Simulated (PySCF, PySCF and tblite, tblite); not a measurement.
# C₆H₁₁Cl: conformers and averaged spectra, part 3 of 4

PySCF and tblite. Atoms count from 0.

### Step 16. Single-point energy, conformer 1: PBE0/def2-TZVP in chloroform

Job settings and geometry (Å):

```
{"job": {"xc": "PBE0", "basis": "def2-TZVP", "solvent": "chloroform", "kind": "sp"}, "charge": 0, "multiplicity": 1}
Cl    -2.999213     0.805054    -0.334266
C     -1.369271     0.295093     0.238585
C     -0.361690     1.407548     0.003932
C      1.030147     0.976710     0.461041
C      1.461525    -0.323102    -0.210007
C      0.434463    -1.427793     0.014957
C     -0.957797    -0.998927    -0.442590
H     -1.487037     0.123471     1.320543
H     -0.349298     1.641965    -1.074643
H     -0.687215     2.321042     0.524776
H      1.027500     0.838028     1.557396
H      1.754504     1.780620     0.254221
H      1.575971    -0.149992    -1.295259
H      2.450404    -0.636901     0.161149
H      0.731524    -2.348915    -0.511316
H      0.402721    -1.682948     1.089718
H     -0.962457    -0.832796    -1.533834
H     -1.703539    -1.781840    -0.236058
```

What it wrote:

```text
coarse grid: 14960 points
cycle   1  E = -695.1131027816  dE =  6.618e-01  |g| = 3.936e-01  |ddm| = 2.967e+00
cycle   2  E = -695.1076922378  dE =  5.411e-03  |g| = 4.361e-01  |ddm| = 8.506e-01
cycle   3  E = -695.1541523765  dE = -4.646e-02  |g| = 4.668e-02  |ddm| = 4.025e-01
cycle   4  E = -695.1545901274  dE = -4.378e-04  |g| = 2.192e-02  |ddm| = 8.828e-02
cycle   5  E = -695.1546869998  dE = -9.687e-05  |g| = 4.881e-03  |ddm| = 2.947e-02
cycle   6  E = -695.1546911067  dE = -4.107e-06  |g| = 2.122e-03  |ddm| = 5.213e-03
final grid: 138088 points
cycle   7  E = -695.1416463942  dE = -9.139e-05  |g| = 7.597e-03  |ddm| = 8.236e-02
cycle   8  E = -695.1416416278  dE =  4.766e-06  |g| = 8.577e-03  |ddm| = 1.442e-02
cycle   9  E = -695.1416595710  dE = -1.794e-05  |g| = 9.946e-04  |ddm| = 7.040e-03
cycle  10  E = -695.1416597746  dE = -2.036e-07  |g| = 2.488e-04  |ddm| = 1.295e-03
cycle  11  E = -695.1416597861  dE = -1.151e-08  |g| = 9.718e-05  |ddm| = 3.306e-04
cycle  12  E = -695.1416597883  dE = -2.194e-09  |g| = 2.071e-05  |ddm| = 9.202e-05
cycle  13  E = -695.1416597884  dE = -1.000e-10  |g| = 2.349e-06  |ddm| = 2.333e-05
converged SCF energy = -695.1416597884
```

Run time: 23 s. Hardware: 1 thread of Arm Neoverse V2, shared host; peak memory 1.1 GiB.

In short: HOMO -8.16 eV, LUMO 0.76 eV; dipole 2.98 D.

### Step 17. Shieldings, conformer 2: PBE0/pcSseg-1 in chloroform

Job settings and geometry (Å):

```
{"job": {"xc": "PBE0", "basis": "pcSseg-1", "solvent": "chloroform", "kind": "nmr", "pop": false}, "charge": 0, "multiplicity": 1}
Cl     1.733868     0.424914    -1.867316
C      1.380118     0.469342    -0.087522
C      1.061095    -0.934303     0.405484
C     -0.273699    -1.444956    -0.124659
C     -1.405478    -0.468087     0.180823
C     -1.094153     0.929273    -0.347348
C      0.240260     1.440218     0.183298
H      2.313189     0.834249     0.363558
H      1.882925    -1.617123     0.140919
H      1.027882    -0.886803     1.509689
H     -0.490551    -2.436514     0.303450
H     -0.191285    -1.583117    -1.215918
H     -2.352537    -0.835506    -0.246141
H     -1.557652    -0.417913     1.275111
H     -1.050379     0.905143    -1.449295
H     -1.897194     1.633901    -0.078750
H      0.485143     2.427572    -0.237223
H      0.179689     1.566028     1.280185
```

What it wrote:

```text
coarse grid: 14960 points
cycle   1  E = -694.9124990569  dE =  6.720e-01  |g| = 3.821e-01  |ddm| = 3.638e+00
cycle   2  E = -694.9076460215  dE =  4.853e-03  |g| = 4.277e-01  |ddm| = 7.284e-01
cycle   3  E = -694.9529674463  dE = -4.532e-02  |g| = 3.743e-02  |ddm| = 3.729e-01
cycle   4  E = -694.9532586179  dE = -2.912e-04  |g| = 1.265e-02  |ddm| = 5.218e-02
cycle   5  E = -694.9532897631  dE = -3.115e-05  |g| = 3.491e-03  |ddm| = 1.644e-02
cycle   6  E = -694.9532920240  dE = -2.261e-06  |g| = 1.149e-03  |ddm| = 3.833e-03
final grid: 138088 points
cycle   7  E = -694.9957197024  dE = -4.755e-05  |g| = 7.973e-03  |ddm| = 2.859e-02
cycle   8  E = -694.9957118935  dE =  7.809e-06  |g| = 9.625e-03  |ddm| = 1.492e-02
cycle   9  E = -694.9957350823  dE = -2.319e-05  |g| = 9.154e-04  |ddm| = 8.608e-03
cycle  10  E = -694.9957352310  dE = -1.487e-07  |g| = 2.460e-04  |ddm| = 1.138e-03
cycle  11  E = -694.9957352449  dE = -1.388e-08  |g| = 5.857e-05  |ddm| = 2.467e-04
cycle  12  E = -694.9957352457  dE = -7.999e-10  |g| = 1.347e-05  |ddm| = 6.219e-05
converged SCF energy = -694.9957352457

GIAO shielding tensors (ppm)
atom      isotropic    diamagn.    paramagn.     s11        s22        s33       span
  0 Cl     821.841    1147.375    -325.534    580.320    816.610   1068.593    488.273
  1 C      117.949     246.552    -128.603     81.450    111.291    161.106     79.656
  2 C      148.313     246.014     -97.700    136.828    147.121    160.991     24.163
  3 C      162.734     245.456     -82.723    155.036    161.431    171.733     16.697
  4 C      156.817     245.626     -88.810    153.306    157.598    159.545      6.238
  5 C      162.737     245.462     -82.725    155.028    161.447    171.736     16.708
  6 C      148.305     246.018     -97.713    136.839    147.101    160.976     24.137
  7 H       26.903      29.677      -2.774     22.092     25.847     32.771     10.679
  8 H       29.449      29.152       0.297     24.914     27.766     35.668     10.754
  9 H       29.627      29.760      -0.133     25.890     27.137     35.852      9.962
 10 H       29.909      28.681       1.228     24.704     27.482     37.541     12.837
 11 H       29.460      29.246       0.215     25.529     29.085     33.768      8.240
 12 H       29.657      28.625       1.032     24.905     27.290     36.777     11.872
 13 H       30.102      29.687       0.415     26.050     28.056     36.200     10.150
 14 H       29.459      29.245       0.214     25.525     29.090     33.763      8.238
 15 H       29.909      28.680       1.229     24.704     27.481     37.542     12.838
 16 H       29.449      29.152       0.297     24.913     27.766     35.668     10.755
 17 H       29.627      29.760      -0.133     25.893     27.137     35.851      9.958
```

Run time: 21 s. Hardware: 1 thread of Arm Neoverse V2, shared host; peak memory 1.1 GiB.

In short: HOMO -8.17 eV, LUMO 1.01 eV; dipole 2.76 D.

### Step 18. Single-point energy, conformer 2: PBE0/def2-TZVP in chloroform

Changed since step 17:

```diff
@@ -1,2 +1,2 @@
-{"job": {"xc": "PBE0", "basis": "pcSseg-1", "solvent": "chloroform", "kind": "nmr", "pop": false}, "charge": 0, "multiplicity": 1}
+{"job": {"xc": "PBE0", "basis": "def2-TZVP", "solvent": "chloroform", "kind": "sp"}, "charge": 0, "multiplicity": 1}
 Cl     1.733868     0.424914    -1.867316
```

What it wrote:

```text
coarse grid: 14960 points
cycle   1  E = -695.1091246809  dE =  6.595e-01  |g| = 4.051e-01  |ddm| = 3.034e+00
cycle   2  E = -695.1008571810  dE =  8.267e-03  |g| = 4.602e-01  |ddm| = 8.449e-01
cycle   3  E = -695.1529817658  dE = -5.212e-02  |g| = 4.455e-02  |ddm| = 4.306e-01
cycle   4  E = -695.1533743296  dE = -3.926e-04  |g| = 1.931e-02  |ddm| = 6.555e-02
cycle   5  E = -695.1534463390  dE = -7.201e-05  |g| = 6.122e-03  |ddm| = 2.145e-02
cycle   6  E = -695.1534540240  dE = -7.685e-06  |g| = 1.937e-03  |ddm| = 5.818e-03
final grid: 138088 points
cycle   7  E = -695.1401598013  dE = -9.368e-05  |g| = 7.745e-03  |ddm| = 7.974e-02
cycle   8  E = -695.1401541197  dE =  5.682e-06  |g| = 8.938e-03  |ddm| = 1.463e-02
cycle   9  E = -695.1401736631  dE = -1.954e-05  |g| = 1.001e-03  |ddm| = 7.889e-03
cycle  10  E = -695.1401738649  dE = -2.018e-07  |g| = 2.710e-04  |ddm| = 1.180e-03
cycle  11  E = -695.1401738792  dE = -1.426e-08  |g| = 1.057e-04  |ddm| = 2.843e-04
cycle  12  E = -695.1401738819  dE = -2.714e-09  |g| = 1.382e-05  |ddm| = 9.545e-05
cycle  13  E = -695.1401738820  dE = -4.479e-11  |g| = 2.494e-06  |ddm| = 1.656e-05
converged SCF energy = -695.1401738820
```

It took 24 s on 1 thread of Arm Neoverse V2, shared host; peak memory 1.1 GiB.

Key values: HOMO -8.09 eV, LUMO 0.98 eV; dipole 2.70 D.

### Step 19. Boltzmann average: properties at PBE0/pcSseg-1 in chloroform

Job settings and geometry (Å):

```
{"job": {"study": "conf", "smiles": "ClC1CCCCC1", "search": {"seed": 1762, "n_embed": 90, "ff_keep": 14, "window": 4.0, "nmax": 5, "temps": [200, 250, 298.15, 350, 400], "t_ref": 298.15, "order": 0.002, "geom": true}, "level": {"nmr": {"xc": "PBE0", "basis": "pcSseg-1", "solvent": "chloroform"}, "sp": {"xc": "PBE0", "basis": "def2-TZVP", "solvent": "chloroform"}}, "kind": "conf"}, "charge": 0, "multiplicity": 1}
Cl    -2.999213     0.805054    -0.334266
C     -1.369271     0.295093     0.238585
C     -0.361690     1.407548     0.003932
C      1.030147     0.976710     0.461041
C      1.461525    -0.323102    -0.210007
C      0.434463    -1.427793     0.014957
C     -0.957797    -0.998927    -0.442590
H     -1.487037     0.123471     1.320543
H     -0.349298     1.641965    -1.074643
H     -0.687215     2.321042     0.524776
H      1.027500     0.838028     1.557396
H      1.754504     1.780620     0.254221
H      1.575971    -0.149992    -1.295259
H      2.450404    -0.636901     0.161149
H      0.731524    -2.348915    -0.511316
H      0.402721    -1.682948     1.089718
H     -0.962457    -0.832796    -1.533834
H     -1.703539    -1.781840    -0.236058
```

What it wrote:

```text
conformer  sym    E(xTB)   E(DFT)   G(298.15 K)  weight  dipole/D
    1     Cs      0.000    0.000    0.000   0.7631    2.981
    2     Cs      0.497    0.587    0.693   0.2369    2.698

mean shielding (ppm) by class
class atoms           200 K      250 K   298.15 K      350 K      400 K
  0 Cl 0            780.341    782.418    783.913    785.136    786.051
  1 C  1            118.803    118.761     118.73    118.705    118.686
  2 C  2,6          145.472    145.614    145.716      145.8    145.863
  3 C  3,5          157.124    157.405    157.607    157.772    157.896
  4 C  4            157.613    157.573    157.545    157.521    157.504
  5 H  7             27.519     27.488     27.466     27.448     27.434
  6 H  8,16          29.852     29.832     29.817     29.806     29.797
  7 H  9,17          29.344     29.358     29.368     29.376     29.383
  8 H  10,15         29.981     29.977     29.975     29.973     29.971
  9 H  11,14         29.548     29.544     29.541     29.538     29.536
 10 H  12            30.092      30.07     30.055     30.042     30.032
 11 H  13            29.839     29.852     29.861     29.869     29.875
```

Against the first level, at 298 K (shieldings, ppm; largest changes first):

| atoms | PBE0/pcSseg-1 | PBE0/pcSseg-1 in chloroform | change |
| --- | --- | --- | --- |
| Cl0 | 770 | 784 | +14 |
| C1 | 120.3 | 118.7 | -1.6 |
| C4 | 157.0 | 157.5 | +0.5 |
| C3, C5 | 157.9 | 157.6 | -0.2 |
| H7 | 27.66 | 27.47 | -0.19 |
| H9, H17 | 29.46 | 29.37 | -0.10 |
| H10, H15 | 30.07 | 29.98 | -0.09 |
| H13 | 29.93 | 29.86 | -0.07 |
| C2, C6 | 145.8 | 145.7 | -0.1 |
| H11, H14 | 29.53 | 29.54 | +0.01 |

Weights: from PBE0/def2-TZVP energies 1: 69 %, 2: 31 %; from PBE0/def2-TZVP in chloroform energies 1: 76 %, 2: 24 % (with a dispersion term where the level has one and the same thermal terms, so they don't follow from the SCF energies alone).

### Step 20. Shieldings, conformer 1: PBE0/pcSseg-1 in acetone

Job settings and geometry (Å):

```
{"job": {"xc": "PBE0", "basis": "pcSseg-1", "solvent": "acetone", "kind": "nmr", "pop": false}, "charge": 0, "multiplicity": 1}
Cl    -2.999213     0.805054    -0.334266
C     -1.369271     0.295093     0.238585
C     -0.361690     1.407548     0.003932
C      1.030147     0.976710     0.461041
C      1.461525    -0.323102    -0.210007
C      0.434463    -1.427793     0.014957
C     -0.957797    -0.998927    -0.442590
H     -1.487037     0.123471     1.320543
H     -0.349298     1.641965    -1.074643
H     -0.687215     2.321042     0.524776
H      1.027500     0.838028     1.557396
H      1.754504     1.780620     0.254221
H      1.575971    -0.149992    -1.295259
H      2.450404    -0.636901     0.161149
H      0.731524    -2.348915    -0.511316
H      0.402721    -1.682948     1.089718
H     -0.962457    -0.832796    -1.533834
H     -1.703539    -1.781840    -0.236058
```

What it wrote:

```text
coarse grid: 14960 points
cycle   1  E = -694.9164390318  dE =  6.739e-01  |g| = 3.707e-01  |ddm| = 3.658e+00
cycle   2  E = -694.9136580315  dE =  2.781e-03  |g| = 4.054e-01  |ddm| = 6.867e-01
cycle   3  E = -694.9541520127  dE = -4.049e-02  |g| = 3.824e-02  |ddm| = 3.457e-01
cycle   4  E = -694.9544539119  dE = -3.019e-04  |g| = 1.514e-02  |ddm| = 5.567e-02
cycle   5  E = -694.9544992895  dE = -4.538e-05  |g| = 3.066e-03  |ddm| = 1.803e-02
cycle   6  E = -694.9545008971  dE = -1.608e-06  |g| = 1.216e-03  |ddm| = 3.413e-03
final grid: 138088 points
cycle   7  E = -694.9973717620  dE = -4.656e-05  |g| = 7.922e-03  |ddm| = 2.744e-02
cycle   8  E = -694.9973644407  dE =  7.321e-06  |g| = 9.462e-03  |ddm| = 1.480e-02
cycle   9  E = -694.9973870903  dE = -2.265e-05  |g| = 9.023e-04  |ddm| = 8.395e-03
cycle  10  E = -694.9973872340  dE = -1.437e-07  |g| = 2.294e-04  |ddm| = 1.093e-03
cycle  11  E = -694.9973872457  dE = -1.167e-08  |g| = 5.989e-05  |ddm| = 2.335e-04
cycle  12  E = -694.9973872465  dE = -8.195e-10  |g| = 1.608e-05  |ddm| = 6.639e-05
converged SCF energy = -694.9973872465

GIAO shielding tensors (ppm)
atom      isotropic    diamagn.    paramagn.     s11        s22        s33       span
  0 Cl     777.417    1146.279    -368.862    571.982    682.928   1077.340    505.359
  1 C      118.476     244.816    -126.340     83.616    114.055    157.757     74.141
  2 C      144.943     246.388    -101.446    132.161    140.859    161.807     29.646
  3 C      156.143     246.083     -89.940    150.404    155.145    162.880     12.476
  4 C      157.907     246.325     -88.418    153.774    157.847    162.099      8.325
  5 C      156.144     246.082     -89.939    150.402    155.147    162.882     12.480
  6 C      144.940     246.391    -101.451    132.150    140.879    161.791     29.641
  7 H       27.544      29.570      -2.026     22.786     28.900     30.946      8.160
  8 H       29.922      29.790       0.132     26.186     29.753     33.828      7.642
  9 H       29.286      29.213       0.073     24.139     29.032     34.688     10.550
 10 H       29.949      29.931       0.018     25.971     28.104     35.772      9.801
 11 H       29.555      28.805       0.750     24.361     27.402     36.904     12.543
 12 H       30.161      29.858       0.304     26.668     27.831     35.984      9.316
 13 H       29.779      28.895       0.884     24.976     27.320     37.042     12.065
 14 H       29.556      28.806       0.750     24.362     27.401     36.905     12.543
 15 H       29.949      29.932       0.018     25.974     28.104     35.770      9.796
 16 H       29.922      29.790       0.132     26.184     29.753     33.828      7.643
 17 H       29.287      29.214       0.073     24.138     29.035     34.688     10.550
```

Run time: 21 s. Hardware: 1 thread of Arm Neoverse V2, shared host; peak memory 1.1 GiB.

This run: HOMO -8.27 eV, LUMO 0.85 eV; dipole 3.18 D.

### Step 21. Single-point energy, conformer 1: PBE0/def2-TZVP in acetone

Changed since step 20:

```diff
@@ -1,2 +1,2 @@
-{"job": {"xc": "PBE0", "basis": "pcSseg-1", "solvent": "acetone", "kind": "nmr", "pop": false}, "charge": 0, "multiplicity": 1}
+{"job": {"xc": "PBE0", "basis": "def2-TZVP", "solvent": "acetone", "kind": "sp"}, "charge": 0, "multiplicity": 1}
 Cl    -2.999213     0.805054    -0.334266
```

What it wrote:

```text
coarse grid: 14960 points
cycle   1  E = -695.1145529450  dE =  6.604e-01  |g| = 3.924e-01  |ddm| = 2.967e+00
cycle   2  E = -695.1094819210  dE =  5.071e-03  |g| = 4.327e-01  |ddm| = 8.241e-01
cycle   3  E = -695.1552747845  dE = -4.579e-02  |g| = 4.519e-02  |ddm| = 3.893e-01
cycle   4  E = -695.1556835697  dE = -4.088e-04  |g| = 2.124e-02  |ddm| = 8.240e-02
cycle   5  E = -695.1557741241  dE = -9.055e-05  |g| = 4.529e-03  |ddm| = 2.778e-02
cycle   6  E = -695.1557775908  dE = -3.467e-06  |g| = 1.974e-03  |ddm| = 4.763e-03
final grid: 138088 points
cycle   7  E = -695.1427279496  dE = -9.124e-05  |g| = 7.620e-03  |ddm| = 8.230e-02
cycle   8  E = -695.1427231916  dE =  4.758e-06  |g| = 8.588e-03  |ddm| = 1.440e-02
cycle   9  E = -695.1427412606  dE = -1.807e-05  |g| = 9.771e-04  |ddm| = 6.985e-03
cycle  10  E = -695.1427414549  dE = -1.943e-07  |g| = 2.457e-04  |ddm| = 1.222e-03
cycle  11  E = -695.1427414662  dE = -1.127e-08  |g| = 9.265e-05  |ddm| = 3.148e-04
cycle  12  E = -695.1427414682  dE = -1.985e-09  |g| = 2.035e-05  |ddm| = 9.134e-05
cycle  13  E = -695.1427414683  dE = -9.686e-11  |g| = 2.241e-06  |ddm| = 2.323e-05
converged SCF energy = -695.1427414683
```

It took 23 s on 1 thread of Arm Neoverse V2, shared host; peak memory 1.1 GiB.

Key values: HOMO -8.18 eV, LUMO 0.78 eV; dipole 3.17 D.

### Step 22. Shieldings, conformer 2: PBE0/pcSseg-1 in acetone

Job settings and geometry (Å):

```
{"job": {"xc": "PBE0", "basis": "pcSseg-1", "solvent": "acetone", "kind": "nmr", "pop": false}, "charge": 0, "multiplicity": 1}
Cl     1.733868     0.424914    -1.867316
C      1.380118     0.469342    -0.087522
C      1.061095    -0.934303     0.405484
C     -0.273699    -1.444956    -0.124659
C     -1.405478    -0.468087     0.180823
C     -1.094153     0.929273    -0.347348
C      0.240260     1.440218     0.183298
H      2.313189     0.834249     0.363558
H      1.882925    -1.617123     0.140919
H      1.027882    -0.886803     1.509689
H     -0.490551    -2.436514     0.303450
H     -0.191285    -1.583117    -1.215918
H     -2.352537    -0.835506    -0.246141
H     -1.557652    -0.417913     1.275111
H     -1.050379     0.905143    -1.449295
H     -1.897194     1.633901    -0.078750
H      0.485143     2.427572    -0.237223
H      0.179689     1.566028     1.280185
```

What it wrote:

```text
coarse grid: 14960 points
cycle   1  E = -694.9140444212  dE =  6.705e-01  |g| = 3.804e-01  |ddm| = 3.637e+00
cycle   2  E = -694.9098113826  dE =  4.233e-03  |g| = 4.223e-01  |ddm| = 7.145e-01
cycle   3  E = -694.9539860802  dE = -4.417e-02  |g| = 3.671e-02  |ddm| = 3.637e-01
cycle   4  E = -694.9542652704  dE = -2.792e-04  |g| = 1.244e-02  |ddm| = 5.006e-02
cycle   5  E = -694.9542947875  dE = -2.952e-05  |g| = 3.474e-03  |ddm| = 1.588e-02
cycle   6  E = -694.9542970265  dE = -2.239e-06  |g| = 1.159e-03  |ddm| = 3.751e-03
final grid: 138088 points
cycle   7  E = -694.9967205559  dE = -4.759e-05  |g| = 7.946e-03  |ddm| = 2.853e-02
cycle   8  E = -694.9967131369  dE =  7.419e-06  |g| = 9.522e-03  |ddm| = 1.480e-02
cycle   9  E = -694.9967358818  dE = -2.274e-05  |g| = 8.810e-04  |ddm| = 8.445e-03
cycle  10  E = -694.9967360176  dE = -1.358e-07  |g| = 2.371e-04  |ddm| = 1.072e-03
cycle  11  E = -694.9967360304  dE = -1.281e-08  |g| = 5.757e-05  |ddm| = 2.342e-04
cycle  12  E = -694.9967360312  dE = -7.824e-10  |g| = 1.300e-05  |ddm| = 6.034e-05
converged SCF energy = -694.9967360312

GIAO shielding tensors (ppm)
atom      isotropic    diamagn.    paramagn.     s11        s22        s33       span
  0 Cl     827.511    1147.466    -319.955    587.623    824.470   1070.439    482.816
  1 C      117.272     246.724    -129.452     79.877    110.467    161.472     81.595
  2 C      148.418     245.951     -97.533    136.867    147.370    161.015     24.148
  3 C      162.729     245.546     -82.817    154.941    161.416    171.831     16.890
  4 C      157.021     245.629     -88.608    153.616    157.854    159.592      5.976
  5 C      162.733     245.552     -82.820    154.931    161.432    171.835     16.903
  6 C      148.408     245.954     -97.546    136.875    147.350    161.000     24.125
  7 H       26.818      29.619      -2.801     22.021     25.745     32.688     10.667
  8 H       29.460      29.157       0.304     24.910     27.785     35.686     10.775
  9 H       29.542      29.658      -0.116     25.795     27.030     35.803     10.008
 10 H       29.877      28.660       1.217     24.679     27.438     37.514     12.835
 11 H       29.522      29.325       0.196     25.604     29.155     33.806      8.202
 12 H       29.666      28.625       1.040     24.901     27.301     36.795     11.894
 13 H       30.051      29.641       0.409     25.999     27.983     36.171     10.172
 14 H       29.521      29.326       0.195     25.601     29.161     33.801      8.200
 15 H       29.876      28.659       1.217     24.679     27.436     37.514     12.836
 16 H       29.460      29.157       0.303     24.910     27.784     35.686     10.777
 17 H       29.542      29.658      -0.116     25.797     27.029     35.801     10.004
```

Wall time 20 s (1 thread of Arm Neoverse V2, shared host); peak memory 1.1 GiB.

This run: HOMO -8.19 eV, LUMO 1.00 eV; dipole 3.00 D.

### Step 23. Single-point energy, conformer 2: PBE0/def2-TZVP in acetone

Changed since step 22:

```diff
@@ -1,2 +1,2 @@
-{"job": {"xc": "PBE0", "basis": "pcSseg-1", "solvent": "acetone", "kind": "nmr", "pop": false}, "charge": 0, "multiplicity": 1}
+{"job": {"xc": "PBE0", "basis": "def2-TZVP", "solvent": "acetone", "kind": "sp"}, "charge": 0, "multiplicity": 1}
 Cl     1.733868     0.424914    -1.867316
```

What it wrote:

```text
coarse grid: 14960 points
cycle   1  E = -695.1107664032  dE =  6.579e-01  |g| = 4.032e-01  |ddm| = 3.032e+00
cycle   2  E = -695.1033434501  dE =  7.423e-03  |g| = 4.539e-01  |ddm| = 8.294e-01
cycle   3  E = -695.1540280304  dE = -5.068e-02  |g| = 4.345e-02  |ddm| = 4.144e-01
cycle   4  E = -695.1544008724  dE = -3.728e-04  |g| = 1.886e-02  |ddm| = 6.111e-02
cycle   5  E = -695.1544688767  dE = -6.800e-05  |g| = 5.934e-03  |ddm| = 2.020e-02
cycle   6  E = -695.1544761269  dE = -7.250e-06  |g| = 1.835e-03  |ddm| = 5.547e-03
final grid: 138088 points
cycle   7  E = -695.1411775708  dE = -9.360e-05  |g| = 7.760e-03  |ddm| = 7.952e-02
cycle   8  E = -695.1411719500  dE =  5.621e-06  |g| = 8.935e-03  |ddm| = 1.467e-02
cycle   9  E = -695.1411915453  dE = -1.960e-05  |g| = 9.847e-04  |ddm| = 7.765e-03
cycle  10  E = -695.1411917389  dE = -1.937e-07  |g| = 2.678e-04  |ddm| = 1.110e-03
cycle  11  E = -695.1411917529  dE = -1.400e-08  |g| = 1.017e-04  |ddm| = 2.803e-04
cycle  12  E = -695.1411917555  dE = -2.511e-09  |g| = 1.317e-05  |ddm| = 9.384e-05
cycle  13  E = -695.1411917555  dE = -4.275e-11  |g| = 2.515e-06  |ddm| = 1.621e-05
converged SCF energy = -695.1411917555
```

Run time: 23 s. Hardware: 1 thread of Arm Neoverse V2, shared host; peak memory 1.1 GiB.

Key values: HOMO -8.11 eV, LUMO 0.97 eV; dipole 2.94 D.

(Continued in part 4 of 4.)
